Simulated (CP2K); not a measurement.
# C2H7NO2Si (SMILES OC/N=C/[SiH2]O): a chain of runs, part 2 of 2

CP2K 2026.2. Earlier steps stand in the parts before.

## Step 3: The harmonic vibrations at GFN2-xTB (run 2)

cp2k_ase.py reads:

```python
import numpy as np
from ase import Atoms
from ase.calculators.cp2k import CP2K
from ase.vibrations import Vibrations
from ase.thermochemistry import IdealGasThermo

atoms = Atoms(['O', 'C', 'N', 'C', 'Si', 'O', 'H', 'H', 'H', 'H', 'H', 'H', 'H'],
              positions=[(4.623766, 8.414936, 4.706123),
                         (4.684229, 7.614059, 5.853861),
                         (5.810341, 6.747827, 6.005215),
                         (6.686533, 6.601482, 5.108964),
                         (8.115381, 5.412924, 5.464733),
                         (7.888685, 4.816630, 6.953234),
                         (5.372144, 9.022985, 4.705526),
                         (4.639639, 8.224500, 6.771053),
                         (3.790485, 6.980176, 5.829773),
                         (6.622447, 7.133819, 4.151628),
                         (9.375175, 6.155451, 5.441588),
                         (8.095343, 4.326485, 4.487236),
                         (7.093987, 5.073538, 7.419526)])
atoms.set_cell([13.6, 12.7, 11.3])
atoms.center()
template = """
&FORCE_EVAL
   METHOD QUICKSTEP
   &DFT
      CHARGE 0
      MULTIPLICITY 1
      &QS
         METHOD XTB
         EPS_DEFAULT 1.0E-10
         &XTB
            GFN_TYPE TBLITE
            &TBLITE
               METHOD GFN2
            &END TBLITE
            CHECK_ATOMIC_CHARGES F
         &END XTB
      &END QS
      &POISSON
         PERIODIC NONE
         POISSON_SOLVER ANALYTIC
      &END POISSON
      &SCF
         SCF_GUESS ATOMIC
         EPS_SCF 1.0E-08
         MAX_SCF 150
         ADDED_MOS 8
         &DIAGONALIZATION
            ALGORITHM STANDARD
         &END DIAGONALIZATION
         &MIXING
            METHOD DIRECT_P_MIXING
            ALPHA 0.4
         &END MIXING
         &SMEAR ON
            METHOD FERMI_DIRAC
            ELECTRONIC_TEMPERATURE [K] 300
         &END SMEAR
      &END SCF
      &PRINT
         &MOMENTS
            PERIODIC F
            REFERENCE COM
            MAX_MOMENT 1
         &END MOMENTS
         &MULLIKEN OFF
         &END MULLIKEN
         &HIRSHFELD OFF
         &END HIRSHFELD
      &END PRINT
   &END DFT
   &SUBSYS
   &END SUBSYS
&END FORCE_EVAL
"""
calculator = CP2K(command="cp2k.psmp -s", label="job", inp=template, basis_set=None, basis_set_file=None, potential_file=None, pseudo_potential=None, xc=None, cutoff=None, max_scf=None, charge=None, uks=False,
            force_eval_method=None, print_level="LOW", poisson_solver=None, stress_tensor=False)
atoms.calc = calculator
energy = atoms.get_potential_energy()
print(f"energy {energy:.6f} eV")
vib = Vibrations(atoms, delta=0.01)
vib.run()
vib.summary()
modes = vib.get_energies()[-33:]
thermo = IdealGasThermo(vib_energies=modes, potentialenergy=energy, atoms=atoms, geometry="nonlinear", symmetrynumber=1, spin=0, ignore_imag_modes=True)
thermo.get_gibbs_energy(temperature=500, pressure=101325.0)
```

On the command line:

```bash
$ OMP_NUM_THREADS=1 python cp2k_ase.py
```

Log:

```text
energy -561.764300 eV
---------------------
  #    meV     cm^-1
---------------------
  0    1.2i      9.5i
  1    0.6i      4.9i
  2    0.5i      4.0i
  3    0.0i      0.0i
  4    0.0       0.1
  5    0.0       0.2
  6    7.3      58.9
  7   13.1     105.4
  8   16.8     135.5
  9   24.1     194.8
 10   26.6     214.4
 11   33.1     266.7
 12   42.0     339.0
 13   44.8     361.6
 14   63.9     515.3
 15   73.2     590.5
 16   73.6     593.8
 17   86.4     696.9
 18   97.4     785.9
 19   99.1     799.2
 20  104.1     839.3
 21  105.9     854.0
 22  114.1     920.1
 23  120.4     970.7
 24  123.7     997.7
 25  131.6    1061.8
 26  144.4    1164.5
 27  159.5    1286.6
 28  161.9    1306.1
 29  165.5    1334.5
 30  178.2    1437.2
 31  211.1    1702.9
 32  279.1    2250.7
 33  282.4    2277.8
 34  352.9    2846.0
 35  353.6    2851.7
 36  365.2    2945.8
 37  438.5    3536.4
 38  448.9    3620.3
---------------------
Zero-point energy: 2.471 eV
Enthalpy components at T = 500.00 K:
===============================
Enthalpy components at T = 500.00 K:
===============================
E_pot               -561.764 eV
E_ZPE                  2.471 eV
Cv_trans (0->T)        0.065 eV
Cv_rot (0->T)          0.065 eV
Cv_vib (0->T)          0.414 eV
-------------------------------
U                   -558.750 eV
===============================
(C_v -> C_p)           0.043 eV
-------------------------------
H                   -558.707 eV
===============================

Entropy components at T = 500.00 K and P = 101325.0 Pa:
=================================================
{"":15s}{"S":13s}     {"T*S:13s}
S_trans (1 bar)    0.0018414 eV/K        0.921 eV
S_rot              0.0012676 eV/K        0.634 eV
S_elec             0.0000000 eV/K        0.000 eV
S_vib              0.0016086 eV/K        0.804 eV
S (1 bar -> P)    -0.0000011 eV/K       -0.001 eV
-------------------------------------------------
S                  0.0047163 eV/K        2.358 eV
=================================================

Free energy components at T = 500.00 K and P = 101325.0 Pa:
=======================
    H       -558.707 eV
 -T*S         -2.358 eV
-----------------------
    G       -561.065 eV
=======================
```

job.out, cut to the lines that bear on the results:

```text
CP2K| version string:                                       CP2K version 2026.2
[...]
 GLOBAL| Method name                                                        CP2K
[...]
 GLOBAL| Run type                                                   ENERGY_FORCE
[...]
 *** WARNING in qs_kind_types.F:2330 :: Information provided in the input ***
 *** file regarding BASIS for KIND <O> will be ignored!                   ***
 *** WARNING in qs_kind_types.F:2330 :: Information provided in the input ***
 *** file regarding BASIS for KIND <C> will be ignored!                   ***
 *** WARNING in qs_kind_types.F:2330 :: Information provided in the input ***
 *** file regarding BASIS for KIND <N> will be ignored!                   ***
 *** WARNING in qs_kind_types.F:2330 :: Information provided in the input ***
 *** file regarding BASIS for KIND <Si> will be ignored!                  ***
 *** WARNING in qs_kind_types.F:2330 :: Information provided in the input ***
 *** file regarding BASIS for KIND <H> will be ignored!                   ***
[...]
                             - Atoms:                                         13
[...]
                             - Spherical basis functions:                     36
[...]
 Number of electrons:                                                         36
[...]
  *** SCF run converged in    23 steps ***
[...]
 ENERGY| Total FORCE_EVAL ( QS ) energy [hartree]            -20.644459067183760
[...]
 TB_DIPOLE| Moment [Debye]          0.97721258       0.08699208       0.62472620
 TB_DIPOLE| Derivative [a.u.]       0.00000000       0.00000000       0.00000000
 ENERGY| Total FORCE_EVAL ( QS ) energy [hartree]            -20.644409633045065
[...]
  *** SCF run converged in    14 steps ***
[...]
  Fermi energy:                                                -0.28714887405730
[...]
```

Run time: 4.2 s. Hardware: 1 thread of Intel Xeon 6975P-C (Granite Rapids), shared host; peak memory 0.19 GiB.

## Step 4: Summary of results

What follows sums up all 2 parts.

```
                                                               quantity              value
                               run 1, GFN2-xTB: total energy at the end       -20.64446 Eh
             run 1, GFN2-xTB: dipole moment (from atomic charges alone)             1.19 D
                            run 2, GFN2-xTB: lowest harmonic wavenumber            59 cm⁻¹
                           run 2, GFN2-xTB: highest harmonic wavenumber          3620 cm⁻¹
                                     run 2, GFN2-xTB: zero-point energy       238.4 kJ/mol
run 2, GFN2-xTB: ideal-gas entropy at 500 K (symmetry number 1 as used)  108.8 cal/(mol K)
```

**Reading.** The dipole (run 1, GFN2-xTB) comes from point charges on the atoms alone, without atomic dipoles, so it is partial. The optimisation (run 1, GFN2-xTB) took 66 steps and changed the energy by -1.364 eV. All 33 modes (run 2, GFN2-xTB) are real, so the shape is a minimum at this level.
